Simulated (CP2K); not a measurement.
# CH2GeN (SMILES N#[C][GeH2]): GFN1-xTB

What is the energy change on altering one bond length of CH2GeN at GFN1-xTB? 

The calculation is run with CP2K 2026.2.

2 further runs of the same task are left out: 1 that didn't finish, 1 set aside as unsound or not needed. Runs told in other sessions of the task aren't counted.

### 1 The structure to begin with

CH2GeN: 5 atoms, total charge 0, spin state doublet. SMILES: `N#[C][GeH2]`. The shape is that of a PBE0-D4/def2-TZVP optimisation.

Bond lengths: N1–C2 1.154 Å, C2–Ge3 1.912 Å, Ge3–H4 1.534 Å, Ge3–H5 1.534 Å. Angles: N1–C2–Ge3 175.5°, C2–Ge3–H4 108.2°, C2–Ge3–H5 108.2°, H4–Ge3–H5 114.7°.

### 2 The energy at GFN1-xTB

File calc.inp:

```
&global
  project_name calc
  run_type ENERGY
  print_level MEDIUM
&end global
&force_eval
  method QUICKSTEP
  &dft
    multiplicity 2
    uks T
    &qs
      method XTB
      eps_default 1.0E-10
      &xtb
        gfn_type 1
        check_atomic_charges F
      &end xtb
    &end qs
    ! cluster boundary conditions
    &poisson
      periodic NONE
      poisson_solver ANALYTIC
    &end poisson
    ! SCF settings
    &scf
      scf_guess ATOMIC
      eps_scf 1.0E-07
      max_scf 30
      &ot
        minimizer DIIS
        preconditioner FULL_SINGLE_INVERSE
      &end ot
      &outer_scf
        eps_scf 1.0E-07
        max_scf 5
      &end outer_scf
    &end scf
    &print
      &moments
        periodic F
        reference COM
        max_moment 1
      &end moments
      &mo_cubes
        nlumo 3
        nhomo -1
        write_cube F
      &end mo_cubes
      &hirshfeld OFF
      &end hirshfeld
    &end print
  &end dft
  &subsys
    ! box in angstrom
    &cell
      abc 19.2 18.8 18
      periodic NONE
    &end cell
    &coord
      N      1.590700    -1.029300     1.293200
      C      0.838400    -0.535900     0.570400
      Ge    -0.315900     0.241400    -0.740100
      H     -1.658900    -0.498000    -0.695900
      H     -0.404300     1.748400    -0.468900
    &end coord
    &topology
      &center_coordinates
      &end center_coordinates
    &end topology
  &end subsys
&end force_eval
```

On the command line:

```sh
$ OMP_NUM_THREADS=1 cp2k.psmp calc.inp > calc.out
```

What it wrote:

```text
CP2K| version string:                                       CP2K version 2026.2
[...]
 GLOBAL| Method name                                                        CP2K
[...]
 GLOBAL| Run type                                                         ENERGY
[...]
                             - Atoms:                                          5
[...]
                             - Spherical basis functions:                     21
[...]
 Number of electrons:                                                          8
[...]
     1 OT DIIS     0.80E-01    0.0     0.12831185        -7.6861891581 -7.69E+00
[...]
    30 OT DIIS     0.80E-01    0.0     0.00000008        -7.9429395956 -1.06E-12
  *** SCF run converged in    30 steps ***
[...]
 TB_DIPOLE| Moment [Debye]         -1.20881383       0.81784897      -1.40915496
 TB_DIPOLE| Derivative [a.u.]       0.00000000       0.00000000       0.00000000
[...]
 ENERGY| Total FORCE_EVAL ( QS ) energy [hartree]             -7.942939595568156
[...]
```

Wall time 1.6 s (1 thread of AMD EPYC 7B13 (Zen 3), shared host); peak memory 0.19 GiB.

### 3 The distorted shape, same level

File mol.inp:

```
&GLOBAL
 PROJECT_NAME mol
 RUN_TYPE ENERGY
 PRINT_LEVEL MEDIUM
&END GLOBAL

&FORCE_EVAL
 METHOD QS
 &DFT
  CHARGE 0
  MULTIPLICITY 2
  UNRESTRICTED_KOHN_SHAM T
  # Quickstep
  &QS
   METHOD XTB
   EPS_DEFAULT 1.0E-10
   &XTB
    GFN_TYPE 1
    CHECK_ATOMIC_CHARGES F
   &END XTB
  &END QS
  &POISSON
   PERIODIC NONE
   POISSON_SOLVER ANALYTIC
  &END POISSON
  # SCF settings
  &SCF
   SCF_GUESS ATOMIC
   EPS_SCF 1.0E-07
   MAX_SCF 30
   &OT ON
    MINIMIZER DIIS
    PRECONDITIONER FULL_SINGLE_INVERSE
   &END OT
   &OUTER_SCF
    EPS_SCF 1.0E-07
    MAX_SCF 5
   &END OUTER_SCF
  &END SCF
  &PRINT
   &MOMENTS
    PERIODIC F
    REFERENCE COM
    MAX_MOMENT 1
   &END MOMENTS
   &MO_CUBES
    NLUMO 3
    NHOMO -1
    WRITE_CUBE F
   &END MO_CUBES
   &HIRSHFELD OFF
   &END HIRSHFELD
  &END PRINT
 &END DFT
 &SUBSYS
  # box in angstrom
  &CELL
   ABC [angstrom] 19.9 18.8 18
   PERIODIC NONE
  &END CELL
  &COORD
   N      2.262210    -0.659595     1.271100
   C      1.509910    -0.166195     0.548300
   Ge     0.355610     0.611105    -0.762200
   H     -1.658900    -0.498000    -0.695900
   H      0.267210     2.118105    -0.491000
  &END COORD
  &TOPOLOGY
   &CENTER_COORDINATES
   &END CENTER_COORDINATES
  &END TOPOLOGY
 &END SUBSYS
&END FORCE_EVAL
```

On the command line:

```sh
$ OMP_NUM_THREADS=1 cp2k.psmp -i mol.inp > mol.out 2>&1
```

What it wrote:

```text
CP2K| version string:                                       CP2K version 2026.2
[...]
 GLOBAL| Method name                                                        CP2K
[...]
 GLOBAL| Run type                                                         ENERGY
[...]
                             - Atoms:                                          5
[...]
                             - Spherical basis functions:                     21
[...]
 Number of electrons:                                                          8
[...]
     1 OT DIIS     0.80E-01    0.0     0.13315544        -7.6314563086 -7.63E+00
[...]
     6 OT DIIS     0.80E-01    0.0     0.00000004        -7.8890958109 -8.58E-13
  *** SCF run converged in     6 steps ***
[...]
 TB_DIPOLE| Moment [Debye]         -0.45677885       1.26560184      -1.58978738
 TB_DIPOLE| Derivative [a.u.]       0.00000000       0.00000000       0.00000000
[...]
 ENERGY| Total FORCE_EVAL ( QS ) energy [hartree]             -7.889095810941231
[...]
```

Run time: 1.7 s. Hardware: 1 thread of AMD EPYC 7B13 (Zen 3), shared host; peak memory 0.19 GiB.

### 4 Results

At GFN1-xTB:

```
                                                          quantity         value
                                         first shape: total energy   -7.94294 Eh
            first shape: dipole moment (from atomic charges alone)        2.03 D
                   first shape: HOMO energy (highest over α and β)     -10.29 eV
                                    first shape: dispersion energy  -3.12 kJ/mol
                                     distorted shape: total energy   -7.88910 Eh
        distorted shape: dipole moment (from atomic charges alone)        2.08 D
               distorted shape: HOMO energy (highest over α and β)     -10.36 eV
                                distorted shape: dispersion energy  -3.59 kJ/mol
energy change with the Ge3–H4 bond stretched from 1.534 to 2.301 Å      1.465 eV
```

In words: With the Ge3–H4 bond stretched from 1.534 to 2.301 Å the energy rises by 1.47 eV (34 kcal/mol). The first shape isn't relaxed at this level, so the change isn't measured from a minimum. The dipole (first shape) comes from point charges on the atoms alone, without atomic dipoles, so it is partial. The dipole (distorted shape) comes from point charges on the atoms alone, without atomic dipoles, so it is partial.
